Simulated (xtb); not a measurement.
# AlHOF (SMILES [O][AlH][F]): GFN2-xTB

Aim: the electronic atomisation energy of AlHOF at GFN2-xTB, from 5 runs. 

The calculation is run with xtb 6.7.1.

4 further runs of the same task are left out: 4 set aside as unsound or not needed.

### Step 1. The system as given

The species is AlHOF (4 atoms), meant as a doublet with charge 0. As SMILES, `[O][AlH][F]`. The shape is that of a PBE0-D4/def2-TZVP optimisation.

Bond lengths: O1–Al2 1.731 Å, Al2–F3 1.641 Å, Al2–H4 1.564 Å. Angles: O1–Al2–F3 117.5°, O1–Al2–H4 119.2°, F3–Al2–H4 123.3°.

### Step 2. Energy and gradient at GFN2-xTB

The input, input.inp:

```
$chrg 0
$spin 1
$end
```

The input, in.coord:

```
$coord angs
    -0.1283000    -1.0616000     1.2994000  O
     0.0382000     0.0261000    -0.0370000  Al
    -1.1265000    -0.0103000    -1.1922000  F
     1.2721000     0.9856000    -0.0904000  H
$end
```

Command:

```console
$ xtb --input input.inp --json --grad -- in.coord > run.log
```

The program printed:

```text
* xtb version 6.7.1
[...]
          :  # basis functions                  19          :
[...]
          :  # electrons                        17          :
[...]
          :  Hamiltonian                  GFN2-xTB          :
[...]
          :  net charge                          0          :
          :  unpaired electrons                  1          :
[...]
   *** convergence criteria satisfied after 15 iterations ***
[...]
         ::                     SUMMARY                     ::
         :::::::::::::::::::::::::::::::::::::::::::::::::::::
         :: total energy             -10.404425401619 Eh    ::
         :: gradient norm              0.079302828578 Eh/a0 ::
         :: HOMO-LUMO gap              5.284966228487 eV    ::
         ::.................................................::
         :: SCC energy               -10.433359466810 Eh    ::
         :: -> isotropic ES            0.060057420485 Eh    ::
         :: -> anisotropic ES          0.004624886205 Eh    ::
         :: -> anisotropic XC         -0.005819715649 Eh    ::
         :: -> dispersion             -0.000991278218 Eh    ::
         :: repulsion energy           0.028934065191 Eh    ::
         :: add. restraining           0.000000000000 Eh    ::
         :: total charge               0.000000000000 e     ::
         :::::::::::::::::::::::::::::::::::::::::::::::::::::
[...]
         9        1.0012           -0.4653624             -12.6632 (HOMO)
        10                         -0.2711435              -7.3782 (LUMO)
[...]
          | TOTAL ENERGY              -10.404425401619 Eh   |
          | GRADIENT NORM               0.079302828578 Eh/α |
          | HOMO-LUMO GAP               5.284966228487 eV   |
           -------------------------------------------------
[...]
```

Standard error:

```text
normal termination of xtb
```

It took 0.034 s on 1 thread of Intel Xeon Platinum 8259CL at 2.50GHz (Skylake/Cascade Lake), shared host.

### Step 3. The Al atom: the energy at GFN2-xTB

The input, .CHRG:

```
0
```

The input, .UHF:

```
1
```

The input, geom.xyz:

```xyz
1
start
Al     0.00000     0.00000     0.00000
```

Run the same way, it converges to -0.90533 Eh (log not shown).

### Step 4. The F atom: the energy at GFN2-xTB

The input, geom.xyz:

```xyz
1

F      0.00000000     0.00000000     0.00000000
```

Run the same way, it converges to -4.61934 Eh (log not shown).

### Step 5. The H atom: a single-point energy at GFN2-xTB

The input, coord:

```
$coord
      0.000000000000      0.000000000000      0.000000000000  h
$end
```

Command:

```console
$ xtb coord --gfn 2 --uhf 1 --parallel 1 > out.txt 2> xtb.err
```

The program printed:

```text
* xtb version 6.7.1
[...]
          :  # basis functions                   1          :
[...]
          :  # electrons                         1          :
[...]
          :  Hamiltonian                  GFN2-xTB          :
[...]
          :  net charge                          0          :
          :  unpaired electrons                  1          :
[...]
   *** convergence criteria satisfied after 3 iterations ***
[...]
         ::                     SUMMARY                     ::
         :::::::::::::::::::::::::::::::::::::::::::::::::::::
         :: total energy              -0.393482763936 Eh    ::
         :: gradient norm              0.000000000000 Eh/a0 ::
         :: HOMO-LUMO gap              0.000000000000 eV    ::
         ::.................................................::
         :: SCC energy                -0.393482763936 Eh    ::
         :: -> isotropic ES            0.000000000000 Eh    ::
         :: -> anisotropic ES          0.000000000000 Eh    ::
         :: -> anisotropic XC          0.000000000000 Eh    ::
         :: -> dispersion              0.000000000000 Eh    ::
         :: repulsion energy           0.000000000000 Eh    ::
         :: add. restraining           0.000000000000 Eh    ::
         :: total charge               0.000000000000 e     ::
         :::::::::::::::::::::::::::::::::::::::::::::::::::::
[...]
         1        1.0000           -0.3934828             -10.7072 (HOMO)
      -------------------------------------------------------------
[...]
          | TOTAL ENERGY               -0.393482763936 Eh   |
          | GRADIENT NORM               0.000000000000 Eh/α |
          | HOMO-LUMO GAP              10.707211000000 eV   |
           -------------------------------------------------
[...]
```

Standard error:

```text
normal termination of xtb
```

Wall time 0.03 s (1 thread of Intel Xeon Platinum 8259CL at 2.50GHz (Skylake/Cascade Lake), shared host).

### Step 6. The O atom: the energy at GFN2-xTB

The input, xcontrol:

```
$chrg 0
$spin 2
$end
```

The input, in.coord:

```
$coord angs
     0.0000000     0.0000000     0.0000000  O
$end
```

Run the same way, it converges to -3.76761 Eh (log not shown).

### Step 7. Results

Level: GFN2-xTB.

```
                                quantity         value
                  molecule: total energy  -10.40443 Eh
                 molecule: dipole moment        3.48 D
   molecule: HOMO energy (partly filled)     -12.66 eV
                   molecule: LUMO energy      -7.38 eV
             molecule: dispersion energy  -2.60 kJ/mol
      molecule: largest force on an atom    3.069 eV/Å
molecule: mean polarisability (D4 model)    35.0 bohr³
                   Al atom: total energy   -0.90533 Eh
                  Al atom: dipole moment        0.00 D
    Al atom: HOMO energy (partly filled)      -5.93 eV
                    Al atom: LUMO energy      -5.93 eV
 Al atom: mean polarisability (D4 model)    60.9 bohr³
                    F atom: total energy   -4.61934 Eh
                   F atom: dipole moment        0.00 D
     F atom: HOMO energy (partly filled)     -15.75 eV
  F atom: mean polarisability (D4 model)     3.6 bohr³
                    H atom: total energy   -0.39348 Eh
                   H atom: dipole moment        0.00 D
     H atom: HOMO energy (partly filled)     -10.71 eV
  H atom: mean polarisability (D4 model)     5.0 bohr³
                    O atom: total energy   -3.76761 Eh
                   O atom: dipole moment        0.00 D
     O atom: HOMO energy (partly filled)     -15.50 eV
  O atom: mean polarisability (D4 model)     5.2 bohr³
           electronic atomisation energy     19.556 eV
```

In words: The method runs without spin polarisation, so open shells lack the exchange term that lowers high spin: such energies come out too high. The largest force (molecule) is 3.07 eV/Å: the shape isn't a stationary point for this species at this level. Taking the molecule apart into free atoms costs 19.56 eV (451 kcal/mol), before zero-point energy and without spin-orbit coupling. Tight-binding and semi-empirical models aren't fitted to free atoms, so this value can be far from the true one. Mulliken charges (molecule) run from -0.32 on O1 to +0.46 on Al2.
